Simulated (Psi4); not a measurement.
**GaHClO (SMILES [O][GaH][Cl]) at UHF/def2-QZVPP (density fitting, sweep point 12)**

Aim: the energy change on altering one bond length of GaHClO at UHF/def2-QZVPP (density fitting, sweep point 12), from 2 runs. 

The results are computed with Psi4 1.11.

### 1 The structure to begin with

The species is GaHClO (4 atoms), meant as a doublet with charge 0. As SMILES, `[O][GaH][Cl]`. The coordinates come from a PBE0-D4/def2-TZVP relaxation.

Bond lengths: O1–Ga2 1.796 Å, Ga2–Cl3 2.128 Å, Ga2–H4 1.543 Å. Angles: O1–Ga2–Cl3 112.7°, O1–Ga2–H4 122.7°, Cl3–Ga2–H4 124.6°.

### 2 The energy at UHF/def2-QZVPP (density fitting, sweep point 12)

calc.py reads:

```python
import psi4

psi4.set_memory(1600000000)
psi4.set_num_threads(1)
psi4.core.set_output_file('clgaho.out', False)

mol = psi4.geometry("""
0 2
O     -3.28774551    -0.22242076    -0.40099988
Ga     0.05839254     0.27268748    -0.11565124
Cl     1.98553524    -2.94287049     1.33943788
H      1.34869754     2.77884227    -0.86114819
units bohr
symmetry c1
""")

psi4.set_options({
    'basis': 'def2-QZVPP',
    'reference': 'uhf',
    'puream': True,
    'scf_type': 'df',
    'maxiter': 100,
})

e_tot = psi4.energy("hf", molecule=mol)
print(f'total energy {e_tot:.8f} hartree = {e_tot * 27.211386:.5f} eV')
```

The run is started by

```console
$ python calc.py
```

clgaho.out:

```text
[...]
  Running in c1 symmetry.
[...]
  Nuclear repulsion =  240.936455086215517
[...]
  Multiplicity = 2
[...]
  Nalpha       = 29
  Nbeta        = 28
[...]
    Number of basis functions: 246
[...]
   @DF-UHF iter   1: -2456.21831888316592   -2.66693e+00   1.40535e-02 ADIIS/DIIS
[...]
   @DF-UHF iter  16: -2458.32969936500012   -2.16292e-07   6.84121e-07 DIIS
[...]
   @S^2 Observed:                7.598390821E-01
[...]
    Orbital Energies [Eh]
    ---------------------
    Alpha Occupied:
       1A   -378.864996     2A   -104.831038     3A    -48.214647
       4A    -42.544258     5A    -42.541305     6A    -42.540355
       7A    -20.613151     8A    -10.557150     9A     -8.024092
      10A     -8.022897    11A     -8.022829    12A     -6.445780
      13A     -4.542104    14A     -4.537749    15A     -4.535703
      16A     -1.354978    17A     -1.259088    18A     -1.254331
      19A     -1.250969    20A     -1.250602    21A     -1.230037
      22A     -1.078112    23A     -0.645246    24A     -0.635961
      25A     -0.546191    26A     -0.541346    27A     -0.497758
      28A     -0.474428    29A     -0.463388
    Alpha Virtual:
[...]
  @DF-UHF Final Energy: -2458.32969936500012
   => Energetics <=
    Nuclear Repulsion Energy =            240.9364550862155170
    One-Electron Energy =               -3904.8495887215653966
    Two-Electron Energy =                1205.5834342703492439
    Total Energy =                      -2458.3296993650005788
  UHF NO Occupations:
  HONO-2 :   27  A 1.9984421
  HONO-1 :   28  A 1.9978209
[...]
 Multipole Moments:
 ------------------------------------------------------------------------------------
     Multipole            Electronic (a.u.)      Nuclear  (a.u.)        Total (a.u.)
 ------------------------------------------------------------------------------------
 L = 1.  Multiply by 2.5417464519 to convert [e a0] to [Debye]
 Dipole X            :          0.3352290            0.1307370            0.4659660
 Dipole Y            :          1.2775903           -0.5616012            0.7159890
 Dipole Z            :         -0.4227025            0.2243643           -0.1983382
 Magnitude           :                                                    0.8769850
[...]
```

Standard output:

```text
total energy -2458.32969937 hartree = -66894.55836 eV
```

It took 17 s on 1 thread of Intel Xeon at 2.50GHz (Skylake/Cascade Lake), shared host; peak memory 0.52 GiB.

### 3 The distorted shape at the same level

run.py reads:

```python
import psi4

psi4.set_memory('1600 MB')
psi4.set_num_threads(1)
psi4.set_output_file('run.log', False)

m = psi4.geometry("""
0 2
O     -4.32000085    -2.22736916     0.19540524
Ga    -0.97386280    -1.73226092     0.48075389
Cl     0.95327990    -4.94781889     1.93584300
H      1.34869754     2.77884227    -0.86114819
units au
symmetry c1
""")

psi4.set_options({
    'basis': 'def2-QZVPP',
    'reference': 'uhf',
    'puream': True,
    'scf_type': 'df',
    'maxiter': 100,
})

energy_value = psi4.energy('scf')
print(f'total energy {energy_value:.8f} hartree = {energy_value * 27.211386:.5f} eV')
```

The run is started by

```console
$ python run.py
```

run.log:

```text
[...]
  Running in c1 symmetry.
[...]
  Nuclear repulsion =  235.123393513066361
[...]
  Multiplicity = 2
[...]
  Nalpha       = 29
  Nbeta        = 28
[...]
    Number of basis functions: 246
[...]
   @DF-UHF iter   1: -2456.11740371255200   -2.90461e+00   1.38910e-02 DIIS/ADIIS
[...]
   @DF-UHF iter  19: -2458.23651011266566   -2.19932e-07   9.14694e-07 DIIS
[...]
   @S^2 Observed:                1.530614610E+00
[...]
    Orbital Energies [Eh]
    ---------------------
    Alpha Occupied:
       1A   -378.875014     2A   -104.835123     3A    -48.223455
       4A    -42.553234     5A    -42.550789     6A    -42.549843
       7A    -20.611880     8A    -10.561131     9A     -8.027439
      10A     -8.027172    11A     -8.025636    12A     -6.451748
      13A     -4.548763    14A     -4.546049    15A     -4.542342
      16A     -1.349885    17A     -1.266266    18A     -1.261093
      19A     -1.259316    20A     -1.256369    21A     -1.235120
      22A     -1.076455    23A     -0.637474    24A     -0.603996
      25A     -0.544419    26A     -0.518173    27A     -0.506218
      28A     -0.477074    29A     -0.472678
    Alpha Virtual:
[...]
  @DF-UHF Final Energy: -2458.23651011266566
   => Energetics <=
    Nuclear Repulsion Energy =            235.1233935130663610
    One-Electron Energy =               -3892.8777968346348644
    Two-Electron Energy =                1199.5178932089029331
    Total Energy =                      -2458.2365101126656555
  UHF NO Occupations:
  HONO-2 :   27  A 1.9977708
  HONO-1 :   28  A 1.4802783
[...]
 Multipole Moments:
 ------------------------------------------------------------------------------------
     Multipole            Electronic (a.u.)      Nuclear  (a.u.)        Total (a.u.)
 ------------------------------------------------------------------------------------
 L = 1.  Multiply by 2.5417464519 to convert [e a0] to [Debye]
 Dipole X            :         -0.1374735            0.6725014            0.5350279
 Dipole Y            :          0.1676302            0.4906671            0.6582973
 Dipole Z            :         -0.0790973           -0.0886504           -0.1677477
 Magnitude           :                                                    0.8647251
[...]
```

The script printed:

```text
total energy -2458.23651011 hartree = -66892.02256 eV
```

Wall time 20 s (1 thread of Intel Xeon at 2.50GHz (Skylake/Cascade Lake), shared host); peak memory 0.5 GiB.

### 4 What came out

At UHF/def2-QZVPP (density fitting, sweep point 12):

| quantity | value |
| --- | --- |
| first shape: total energy | -2458.32970 Eh |
| first shape: dipole moment | 2.23 D |
| first shape: HOMO energy (highest over α and β) | -12.48 eV |
| first shape: LUMO energy (lowest over α and β) | 1.09 eV |
| first shape: ⟨S²⟩ | 0.760 |
| distorted shape: total energy | -2458.23651 Eh |
| distorted shape: dipole moment | 2.20 D |
| distorted shape: HOMO energy (highest over α and β) | -10.15 eV |
| distorted shape: LUMO energy (lowest over α and β) | -0.05 eV |
| distorted shape: ⟨S²⟩ | 1.531 |
| energy change with the Ga2–H4 bond stretched from 1.543 to 2.777 Å | 2.536 eV |

What this shows: With the Ga2–H4 bond stretched from 1.543 to 2.777 Å the energy rises by 2.54 eV (245 kJ/mol). The first shape isn't relaxed at this level, so the change isn't measured from a minimum. ⟨S²⟩ (distorted shape) is 1.53 where a pure doublet has 0.75: the reference is spin-contaminated.
